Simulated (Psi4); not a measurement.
# RbBr (SMILES [Br][Rb]): BHLYP/def2-TZVP (core potential)

Aim: the vertical singlet–triplet gap of RbBr at BHLYP/def2-TZVP (core potential), from 2 runs. 

Program for the calculation: Psi4 1.11.

2 further runs of the same task are left out: 1 that didn't finish, 1 set aside as unsound or not needed.

### Step 1. The structure to begin with

RbBr has 2 atoms, charge 0, and is taken as a singlet. As SMILES, `[Br][Rb]`. The bond length is the measured one.

Bond lengths: Br1–Rb2 2.945 Å.

### Step 2. Energy and forces at BHLYP/def2-TZVP (core potential)

The input, brrb.xyz:

```xyz
2
BrRb
Br     0.000000     0.000000     0.000000
Rb     0.000000     0.000000     2.944744
```

The input, job.py:

```python
import psi4

psi4.set_memory(1600000000)
psi4.set_num_threads(1)
psi4.core.set_output_file('run.log', False)

with open('brrb.xyz') as f:
    atoms = ''.join(f.readlines()[2:])
m = psi4.geometry('0 1\n' + atoms + 'symmetry c1')

options = {'basis': 'def2-TZVP', 'puream': True, 'e_convergence': 1e-09, 'd_convergence': 1e-08, 'scf_type': 'pk', 'dft_radial_points': 99, 'dft_spherical_points': 590}
psi4.set_options(options)

e, wfn = psi4.gradient('BHHLYP', molecule=m, return_wfn=True)
psi4.oeprop(wfn, 'WIBERG_LOWDIN_INDICES', 'MULLIKEN_CHARGES', 'LOWDIN_CHARGES')
print('gradient / Eh bohr^-1')
print(e.np.round(6))
print(f'energy = {wfn.energy():.10f} Eh')
for k, v in sorted(psi4.core.scalar_variables().items()):
    print(f'{k:45s} {v:18.10f}')
```

Launch:

```console
$ python job.py
```

run.log:

```text
[...]
    !!!  WARNING: ECP capability is in beta. Please check occupations closely.  !!!
[...]
  Running in c1 symmetry.
[...]
  Nuclear repulsion =   56.606218184348116
[...]
  Multiplicity = 1
[...]
  Nalpha       = 22
  Nbeta        = 22
[...]
    Number of basis functions: 81
[...]
   @RKS iter   1: -2597.89177816525171   -1.88212e+00   1.83800e-02 DIIS/ADIIS
[...]
   @RKS iter  10: -2598.28430240078796   -4.63842e-11   6.51384e-09 DIIS
[...]
    Orbital Energies [Eh]
    ---------------------
    Doubly Occupied:
       1A   -485.463103     2A    -63.382967     3A    -57.022073
       4A    -57.022073     5A    -57.022071     6A     -9.000772
       7A     -6.742135     8A     -6.741906     9A     -6.741906
      10A     -2.716502    11A     -2.716390    12A     -2.716390
      13A     -2.716199    14A     -2.716193    15A     -1.406922
      16A     -0.748799    17A     -0.725012    18A     -0.725012
      19A     -0.700731    20A     -0.254896    21A     -0.247341
      22A     -0.247341
[...]
  @RKS Final Energy: -2598.28430240078796
   => Energetics <=
    Nuclear Repulsion Energy =             56.6062181843481156
    One-Electron Energy =               -3739.9752362657600315
    Two-Electron Energy =                1133.6423885016502027
    DFT Exchange-Correlation Energy =     -48.5576728210261948
    Empirical Dispersion Energy =           0.0000000000000000
    VV10 Nonlocal Energy =                  0.0000000000000000
    Total Energy =                      -2598.2843024007879649
[...]
 Multipole Moments:
 ------------------------------------------------------------------------------------
     Multipole            Electronic (a.u.)      Nuclear  (a.u.)        Total (a.u.)
 ------------------------------------------------------------------------------------
 L = 1.  Multiply by 2.5417464519 to convert [e a0] to [Debye]
 Dipole X            :         -0.0000000            0.0000000           -0.0000000
 Dipole Y            :         -0.0000000            0.0000000           -0.0000000
 Dipole Z            :         81.2151357          -76.8205798            4.3945559
 Magnitude           :                                                    4.3945559
[...]
  -Total Gradient:
     Atom            X                  Y                   Z
    ------   -----------------  -----------------  -----------------
       1        0.000000000001    -0.000000000000     0.009890664337
       2       -0.000000000002    -0.000000000000    -0.009933303672
[...]
  Mulliken Charges: (a.u.)
   Center  Symbol    Alpha    Beta     Spin     Total
       1    BR    17.88136 17.88136  0.00000 -0.76273
       2    RB     4.11864  4.11864  0.00000  0.76273
   Total alpha = 22.00000, Total beta = 22.00000, Total charge = -0.00000
  Lowdin Charges: (a.u.)
   Center  Symbol    Alpha    Beta     Spin     Total
       1    BR    17.72768 17.72768  0.00000 -0.45536
       2    RB     4.27232  4.27232  0.00000  0.45536
  Total alpha = 22.00000, Total beta = 22.00000, Total charge = -0.00000
[...]
```

Standard output:

```text
gradient / Eh bohr^-1
[[ 0.       -0.        0.009891]
 [-0.       -0.       -0.009933]]
energy = -2598.2843024008 Eh
CURRENT ENERGY                                  -2598.2843024008
CURRENT REFERENCE ENERGY                        -2598.2843024008
DD SOLVATION ENERGY                                 0.0000000000
DFT FUNCTIONAL TOTAL ENERGY                     -2598.2843024008
DFT TOTAL ENERGY                                -2598.2843024008
DFT VV10 ENERGY                                     0.0000000000
DFT XC ENERGY                                     -48.5576728210
GRID ELECTRONS ALPHA                               22.0000015356
GRID ELECTRONS BETA                                22.0000015356
GRID ELECTRONS TOTAL                               44.0000030713
NUCLEAR REPULSION ENERGY                           56.6062181843
ONE-ELECTRON ENERGY                             -3739.9752362658
PCM POLARIZATION ENERGY                             0.0000000000
PE ENERGY                                           0.0000000000
SCF ITERATION ENERGY                            -2598.2843024008
SCF ITERATIONS                                     10.0000000000
SCF TOTAL ENERGY                                -2598.2843024008
TWO-ELECTRON ENERGY                              1133.6423885017
XC GRID RADIAL POINTS                              99.0000000000
XC GRID SPHERICAL POINTS                          590.0000000000
XC GRID TOTAL POINTS                           112673.0000000000
```

It took 6.3 s on 1 thread of Intel Xeon 6975P-C (Granite Rapids), shared host; peak memory 0.53 GiB.

### Step 3. The triplet

The input, brrb.json:

```json
{
  "schema_name": "qcschema_input",
  "schema_version": 1,
  "molecule": {
    "schema_name": "qcschema_molecule",
    "schema_version": 2,
    "symbols": ["Br", "Rb"],
    "geometry": [0.0, 0.0, 0.0, 0.0, 0.0, 5.56475967],
    "molecular_charge": 0,
    "molecular_multiplicity": 3,
    "fix_symmetry": "c1"
  },
  "driver": "gradient",
  "model": {
    "method": "bhhlyp",
    "basis": "def2-TZVP"
  },
  "keywords": {
    "reference": "uks",
    "puream": true,
    "e_convergence": 1e-09,
    "d_convergence": 1e-08,
    "scf_type": "pk",
    "dft_radial_points": 99,
    "dft_spherical_points": 590,
    "maxiter": 100
  }
}
```

Launch:

```console
$ psi4 --qcschema brrb.json -n 1 --memory 1600MB
```

stdout:

```text
[...]
    !!!  WARNING: ECP capability is in beta. Please check occupations closely.  !!!
[...]
  Running in c1 symmetry.
[...]
  Nuclear repulsion =   56.606218180128522
[...]
  Multiplicity = 3
[...]
  Nalpha       = 23
  Nbeta        = 21
[...]
    Number of basis functions: 81
[...]
   @UKS iter   1: -2597.88143442800310   -1.87177e+00   1.65638e-02 ADIIS/DIIS
[...]
   @UKS iter  11: -2598.12846933764786   -4.09273e-11   3.37442e-09 DIIS
[...]
   @S^2 Observed:                2.003633803E+00
[...]
    Orbital Energies [Eh]
    ---------------------
    Alpha Occupied:
       1A   -485.669241     2A    -63.587419     3A    -57.232421
       4A    -57.224716     5A    -57.224681     6A     -9.206618
       7A     -6.962649     8A     -6.940722     9A     -6.940618
      10A     -2.931709    11A     -2.926443    12A     -2.926409
      13A     -2.910618    14A     -2.910584    15A     -1.391989
      16A     -0.939767    17A     -0.711205    18A     -0.706984
      19A     -0.706348    20A     -0.468917    21A     -0.419046
      22A     -0.416419    23A     -0.107137
    Alpha Virtual:
      24A     -0.006084    25A     -0.003398    26A     -0.001720
[...]
  @UKS Final Energy: -2598.12846933764786
   => Energetics <=
    Nuclear Repulsion Energy =             56.6062181801285220
    One-Electron Energy =               -3733.0996472755568902
    Two-Electron Energy =                1126.8391885437220026
    DFT Exchange-Correlation Energy =     -48.4742287859410652
    Empirical Dispersion Energy =           0.0000000000000000
    VV10 Nonlocal Energy =                  0.0000000000000000
    Total Energy =                      -2598.1284693376478572
[...]
 Multipole Moments:
 ------------------------------------------------------------------------------------
     Multipole            Electronic (a.u.)      Nuclear  (a.u.)        Total (a.u.)
 ------------------------------------------------------------------------------------
 L = 1.  Multiply by 2.5417464519 to convert [e a0] to [Debye]
 Dipole X            :          0.0000000            0.0000000            0.0000000
 Dipole Y            :          0.0000005            0.0000000            0.0000005
 Dipole Z            :         76.0216497          -76.8205798           -0.7989301
 Magnitude           :                                                    0.7989301
[...]
  -Total Gradient:
     Atom            X                  Y                   Z
    ------   -----------------  -----------------  -----------------
       1        0.000000000106     0.000000001106     0.035322389712
       2       -0.000000000106    -0.000000001108    -0.035363369825
[...]
```

The result, in JSON:

```text
{
 "driver": "gradient",
 "model": {
  "method": "bhhlyp",
  "basis": "def2-TZVP"
 },
 "success": true,
 "return_result": [1.0600734076363184e-10, 1.1059837769425963e-09, 0.03532238971172173, -1.0597660118861964e-10, -1.1077369585884513e-09, -0.03536336982455504],
 "properties": {
  "calcinfo_nbasis": 81,
  "calcinfo_nmo": 81,
  "calcinfo_nalpha": 23,
  "calcinfo_nbeta": 21,
  "calcinfo_natom": 2,
  "nuclear_repulsion_energy": 56.60621818012852,
  "return_energy": -2598.128469337648,
  "return_gradient": [1.0600734076363184e-10, 1.1059837769425963e-09, 0.03532238971172173, -1.0597660118861964e-10, -1.1077369585884513e-09, -0.03536336982455504],
  "scf_one_electron_energy": -3733.099647275557,
  "scf_two_electron_energy": 1126.839188543722,
  "scf_xc_energy": -48.474228785941065,
  "scf_dipole_moment": [4.54926256546754e-08, 4.737305950096455e-07, -0.7989300920710605],
  "scf_total_energy": -2598.128469337648,
  "scf_total_gradient": [1.0600734076363184e-10, 1.1059837769425963e-09, 0.03532238971172173, -1.0597660118861964e-10, -1.1077369585884513e-09, -0.03536336982455504],
  "scf_iterations": 11
 }
}
```

Run time: 7.8 s. Hardware: 1 thread of Intel Xeon 6975P-C (Granite Rapids), shared host; peak memory 0.54 GiB.

### Step 4. Outcome

Level: BHLYP/def2-TZVP (core potential).

| quantity | value |
| --- | --- |
| singlet: total energy | -2598.28430 Eh |
| singlet: dipole moment | 11.17 D |
| singlet: HOMO energy | -6.73 eV |
| singlet: LUMO energy | -1.14 eV |
| singlet: HOMO–LUMO gap | 5.59 eV |
| singlet: largest force on an atom | 0.511 eV/Å |
| triplet: total energy | -2598.12847 Eh |
| triplet: dipole moment | 2.03 D |
| triplet: HOMO energy (highest over α and β) | -2.92 eV |
| triplet: ⟨S²⟩ | 2.004 |
| triplet: largest force on an atom | 1.818 eV/Å |
| vertical energy of the triplet above the singlet | 4.240 eV |

At this shape the triplet lies 4.24 eV (98 kcal/mol) above the singlet. The largest force (singlet) is 0.51 eV/Å: the shape isn't a stationary point for this species at this level.
